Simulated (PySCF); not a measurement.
# Changing the system itself: TlH

One physical setting of the base script is moved in each run, with the edits that it forces.

Method: method and basis as typed in the scripts; program: PySCF 2.14.0.

8 further runs of the same task are left out: 1 for a known fault of the program, 7 that didn't finish.

## Step 1: The starting structure

TlH: 2 atoms, charge 0, spin multiplicity 1.

Bond lengths: Tl1–H2 1.750 Å.

## Step 2: Base script

File input.py:

```python
from pyscf import gto, dft
from pyscf.geomopt.geometric_solver import optimize

mol = gto.M(
    atom='Tl 0 0 0; H 0 0 1.75',
    basis='crenbl',
    ecp={'Tl': 'crenbl'},
    charge=0,
    spin=0,
    symmetry=True,
    verbose=3,
)
mf = dft.RKS(mol, xc='wb97')
mf.kernel()
g = mf.nuc_grad_method()
g.grid_response = True
mol_eq = optimize(g.as_scanner(), maxsteps=30)
print('optimised geometry (angstrom)')
print(mol_eq.tostring('raw'))
print('orbital energies (hartree):', mf.mo_energy[..., max(0, mol.nelec[1]-3):mol.nelec[0]+3].round(4))
```

Started as:

```
$ python input.py
```

The log of this run is left out.

Base result: at the starting geometry E(SCF) = -52.160227 Eh, optimised bond 1.990 Å in 5 steps; the optimisation lowers the energy by 0.271 eV.

## Step 3: Bond 1.628 Å

Run 1 changes bond length: 1.75 Å → 1.628 Å.

Changes to input.py since step 2:

```diff
@@ -4,3 +4,3 @@
 mol = gto.M(
-    atom='Tl 0 0 0; H 0 0 1.75',
+    atom='Tl 0 0 0; H 0 0 1.628',
     basis='crenbl',
```

Started as:

```
$ python input.py
```

Standard output:

```text
converged SCF energy = -52.1436415481471
input.py

Current date and time:

#|     Arguments passed to driver run_optimizer():      |#
logIni                    <dir>
maxiter                   30
----------------------------------------------------------
Custom engine selected.
Bonds will be generated from interatomic distances less than 1.20 times sum of covalent radii
6 internal coordinates being used (instead of 6 Cartesians)
Internal coordinate system (atoms numbered from 1):
Distance 1-2
Translation-X 1-2
Translation-Y 1-2
Translation-Z 1-2
Rotation-A 1-2
Rotation-B 1-2
Rotation-C 1-2
> ===== Optimization Info: ====
> Job type: Energy minimization
> Maximum number of optimization cycles: 30
> Initial / maximum trust radius (Angstrom): 0.100 / 0.300
> Convergence Criteria:
> Will converge when all 5 criteria are reached:
>  |Delta-E| < 1.00e-06
>  RMS-Grad  < 3.00e-04
>  Max-Grad  < 4.50e-04
>  RMS-Disp  < 1.20e-03
>  Max-Disp  < 1.80e-03
> === End Optimization Info ===

Geometry optimization cycle 1
Cartesian coordinates (Angstrom)
 Atom        New coordinates             dX        dY        dZ
  Tl   0.000000   0.000000   0.000000    0.000000  0.000000  0.000000
   H   0.000000   0.000000   1.628000    0.000000  0.000000  0.000000

WARN: Mole.unit (angstrom) is changed to Bohr

converged SCF energy = -52.1436415481474
--------------- SymAdaptedRKS_Scanner gradients ---------------
         x                y                z
0 Tl     0.0000000000     0.0000000000     0.0965344946
1 H     0.0000000000     0.0000000000    -0.0965344946
----------------------------------------------
cycle 1: E = -52.1436415481  dE = -52.1436  norm(grad) = 0.13652
Step    0 : Gradient = 9.653e-02/9.653e-02 (rms/max) Energy = -52.1436415481
Hessian Eigenvalues: 5.00000e-02 5.00000e-02 5.00000e-02 ... 5.00000e-02 5.00000e-02 1.22886e-01

Geometry optimization cycle 2
Cartesian coordinates (Angstrom)
 Atom        New coordinates             dX        dY        dZ
  Tl   0.000000   0.000000  -0.100000    0.000000  0.000000 -0.100000
   H   0.000000   0.000000   1.728000    0.000000  0.000000  0.100000
converged SCF energy = -52.1660597006695
--------------- SymAdaptedRKS_Scanner gradients ---------------
         x                y                z
0 Tl     0.0000000000     0.0000000000     0.0294509900
1 H     0.0000000000     0.0000000000    -0.0294509900
----------------------------------------------
cycle 2: E = -52.1660597007  dE = -0.0224182  norm(grad) = 0.04165
Step    1 : Displace = 1.000e-01/1.000e-01 (rms/max) Trust = 1.000e-01 (=) Grad = 2.945e-02/2.945e-02 (rms/max) E (change) = -52.1660597007 (-2.242e-02) Quality = 0.809
Hessian Eigenvalues: 5.00000e-02 5.00000e-02 5.00000e-02 ... 5.00000e-02 5.00000e-02 1.77495e-01

Geometry optimization cycle 3
Cartesian coordinates (Angstrom)
 Atom        New coordinates             dX        dY        dZ
  Tl  -0.000000   0.000000  -0.143902   -0.000000  0.000000 -0.043902
   H  -0.000000   0.000000   1.771902   -0.000000  0.000000  0.043902
converged SCF energy = -52.1693901585491
--------------- SymAdaptedRKS_Scanner gradients ---------------
         x                y                z
0 Tl     0.0000000000     0.0000000000     0.0116211232
1 H     0.0000000000     0.0000000000    -0.0116211232
----------------------------------------------
cycle 3: E = -52.1693901585  dE = -0.00333046  norm(grad) = 0.0164348
Step    2 : Displace = 4.390e-02/4.390e-02 (rms/max) Trust = 1.414e-01 (+) Grad = 1.162e-02/1.162e-02 (rms/max) E (change) = -52.1693901585 (-3.330e-03) Quality = 1.363
Hessian Eigenvalues: 5.00000e-02 5.00000e-02 5.00000e-02 ... 5.00000e-02 5.00000e-02 1.07457e-01

Geometry optimization cycle 4
Cartesian coordinates (Angstrom)
 Atom        New coordinates             dX        dY        dZ
  Tl  -0.000000   0.000000  -0.172516   -0.000000  0.000000 -0.028614
   H  -0.000000   0.000000   1.800516   -0.000000  0.000000  0.028614
converged SCF energy = -52.1701341714129
--------------- SymAdaptedRKS_Scanner gradients ---------------
         x                y                z
0 Tl     0.0000000000     0.0000000000     0.0024131987
1 H     0.0000000000     0.0000000000    -0.0024131987
----------------------------------------------
cycle 4: E = -52.1701341714  dE = -0.000744013  norm(grad) = 0.00341278
Step    3 : Displace = 2.861e-02/2.861e-02 (rms/max) Trust = 2.000e-01 (+) Grad = 2.413e-03/2.413e-03 (rms/max) E (change) = -52.1701341714 (-7.440e-04) Quality = 1.184
Hessian Eigenvalues: 5.00000e-02 5.00000e-02 5.00000e-02 ... 5.00000e-02 5.00000e-02 8.51430e-02

Geometry optimization cycle 5
Cartesian coordinates (Angstrom)
 Atom        New coordinates             dX        dY        dZ
  Tl  -0.000000   0.000000  -0.180016   -0.000000  0.000000 -0.007499
   H  -0.000000   0.000000   1.808016   -0.000000  0.000000  0.007499
converged SCF energy = -52.1701723333218
--------------- SymAdaptedRKS_Scanner gradients ---------------
         x                y                z
0 Tl     0.0000000000     0.0000000000     0.0002928886
1 H     0.0000000000     0.0000000000    -0.0002928886
----------------------------------------------
cycle 5: E = -52.1701723333  dE = -3.81619e-05  norm(grad) = 0.000414207
Step    4 : Displace = 7.499e-03/7.499e-03 (rms/max) Trust = 2.828e-01 (+) Grad = 2.929e-04/2.929e-04 (rms/max) E (change) = -52.1701723333 (-3.816e-05) Quality = 1.116
Hessian Eigenvalues: 5.00000e-02 5.00000e-02 5.00000e-02 ... 5.00000e-02 5.00000e-02 7.48092e-02

Geometry optimization cycle 6
Cartesian coordinates (Angstrom)
 Atom        New coordinates             dX        dY        dZ
  Tl  -0.000000   0.000000  -0.181051   -0.000000  0.000000 -0.001036
   H  -0.000000   0.000000   1.809051   -0.000000  0.000000  0.001036
converged SCF energy = -52.170172933321
--------------- SymAdaptedRKS_Scanner gradients ---------------
         x                y                z
0 Tl     0.0000000000     0.0000000000     0.0000098518
1 H     0.0000000000     0.0000000000    -0.0000098518
----------------------------------------------
cycle 6: E = -52.1701729333  dE = -5.99999e-07  norm(grad) = 1.39325e-05
Step    5 : Displace = 1.036e-03/1.036e-03 (rms/max) Trust = 3.000e-01 (+) Grad = 9.852e-06/9.852e-06 (rms/max) E (change) = -52.1701729333 (-6.000e-07) Quality = 1.046
Hessian Eigenvalues: 5.00000e-02 5.00000e-02 5.00000e-02 ... 5.00000e-02 5.00000e-02 7.48092e-02
Converged! =D

    #| If this code has benefited your research, please support us by citing: |#
    #| Wang, L.-P.; Song, C.C. (2016) "Geometry optimization made simple with |#
    #| translation and rotation coordinates", J. Chem, Phys. 144, 214108.     |#
    #|                                     |#
optimised geometry (angstrom)
Tl          0.00000000        0.00000000       -0.18105146
H           0.00000000        0.00000000        1.80905146
orbital energies (hartree): [-0.8599 -0.5119 -0.2751  0.015   0.015   0.1381]
```

Run time: 4.8 s. Hardware: 1 thread, shared host.

Result: at the starting geometry E(SCF) = -52.143642 Eh (+0.4513 eV from the base), optimised bond 1.990 Å in 6 steps; the optimisation lowers the energy by 0.722 eV.

Along the way:

```
step  energy from step 1 (hartree)
   1                      0.000000
   2                     -0.022418
   3                     -0.025749
   4                     -0.026493
   5                     -0.026531
   6                     -0.026531
```

The bond:

```
  bond  before (Å)  after (Å)  change (Å)
Tl1–H2       1.628      1.990      +0.362
```

## Step 4: Electric field 0.005 a.u.

Run 2 changes electric field: none → 0.005 a.u.; point-group symmetry: on → off; step after the SCF: optimize → analyze.

File input.py:

```python
from pyscf import gto, dft

mol = gto.M(
    atom='Tl 0 0 0; H 0 0 1.75',
    basis='crenbl',
    ecp={'Tl': 'crenbl'},
    charge=0,
    spin=0,
    verbose=3,
)
mf = dft.RKS(mol, xc='wb97')
field = 0.005  # electric field along z, atomic units
h = mf.get_hcore() + field*mol.intor('int1e_r')[2]
mf.get_hcore = lambda *args: h
e_nuc = mol.energy_nuc() - field*mol.atom_charges() @ mol.atom_coords()[:, 2]
mf.energy_nuc = lambda *args: e_nuc
mf.kernel()
mf.mulliken_pop()
mf.dip_moment()
print('orbital energies (hartree):', mf.mo_energy[..., max(0, mol.nelec[1]-3):mol.nelec[0]+3].round(4))
```

Started as:

```
$ python input.py
```

Standard output:

```text
converged SCF energy = -52.1593434641036
 ** Mulliken pop  **
pop of  0 Tl 6s          -0.50737
pop of  0 Tl 7s           1.17536
pop of  0 Tl 8s           1.23807
pop of  0 Tl 6px          0.00002
pop of  0 Tl 6py          0.00002
pop of  0 Tl 6pz         -0.02490
pop of  0 Tl 7px          0.00014
pop of  0 Tl 7py          0.00014
pop of  0 Tl 7pz          0.58224
pop of  0 Tl 8px         -0.00002
pop of  0 Tl 8py         -0.00002
pop of  0 Tl 8pz          0.34429
pop of  0 Tl 5dxy         0.99401
pop of  0 Tl 5dyz         0.99521
pop of  0 Tl 5dz^2        0.99661
pop of  0 Tl 5dxz         0.99521
pop of  0 Tl 5dx2-y2      0.99401
pop of  0 Tl 6dxy         0.84665
pop of  0 Tl 6dyz         0.84218
pop of  0 Tl 6dz^2        0.83644
pop of  0 Tl 6dxz         0.84218
pop of  0 Tl 6dx2-y2      0.84665
pop of  0 Tl 7dxy         0.15571
pop of  0 Tl 7dyz         0.15727
pop of  0 Tl 7dz^2        0.17906
pop of  0 Tl 7dxz         0.15727
pop of  0 Tl 7dx2-y2      0.15571
pop of  0 Tl 8dxy         0.00363
pop of  0 Tl 8dyz         0.00520
pop of  0 Tl 8dz^2        0.01761
pop of  0 Tl 8dxz         0.00520
pop of  0 Tl 8dx2-y2      0.00363
pop of  1 H 1s            0.00624
pop of  1 H 2s            0.11601
pop of  1 H 3s            0.53421
pop of  1 H 4s            0.50613
 ** Mulliken atomic charges  **
charge of    0Tl =      0.16259
charge of    1H =     -0.16259
Dipole moment(X, Y, Z, Debye): -0.00000,  0.00000, -0.12528
orbital energies (hartree): [-0.8583 -0.4971 -0.2785  0.0142  0.0142  0.1241]
```

It took 0.97 s on 1 thread, shared host.

Result: E(SCF) = -52.159343 Eh (+0.0240 eV from the base), μ = 0.13 D.

The bond length is a typed value, not an optimised one.

## Step 5: All runs together

```
                      run  E(SCF) (hartree)  from base (eV)  SCF dipole (D)            after the SCF
                     base        -52.160227               0             n/a  bond 1.990 Å, -0.271 eV
             bond 1.628 Å        -52.143642         +0.4513             n/a  bond 1.990 Å, -0.722 eV
electric field 0.005 a.u.        -52.159343         +0.0240            0.13                      n/a
```

SCF columns refer to the geometry typed in the script.

What this shows: Of the runs whose energies can be compared, “bond 1.628 Å” moves the SCF energy most (+0.451 eV).
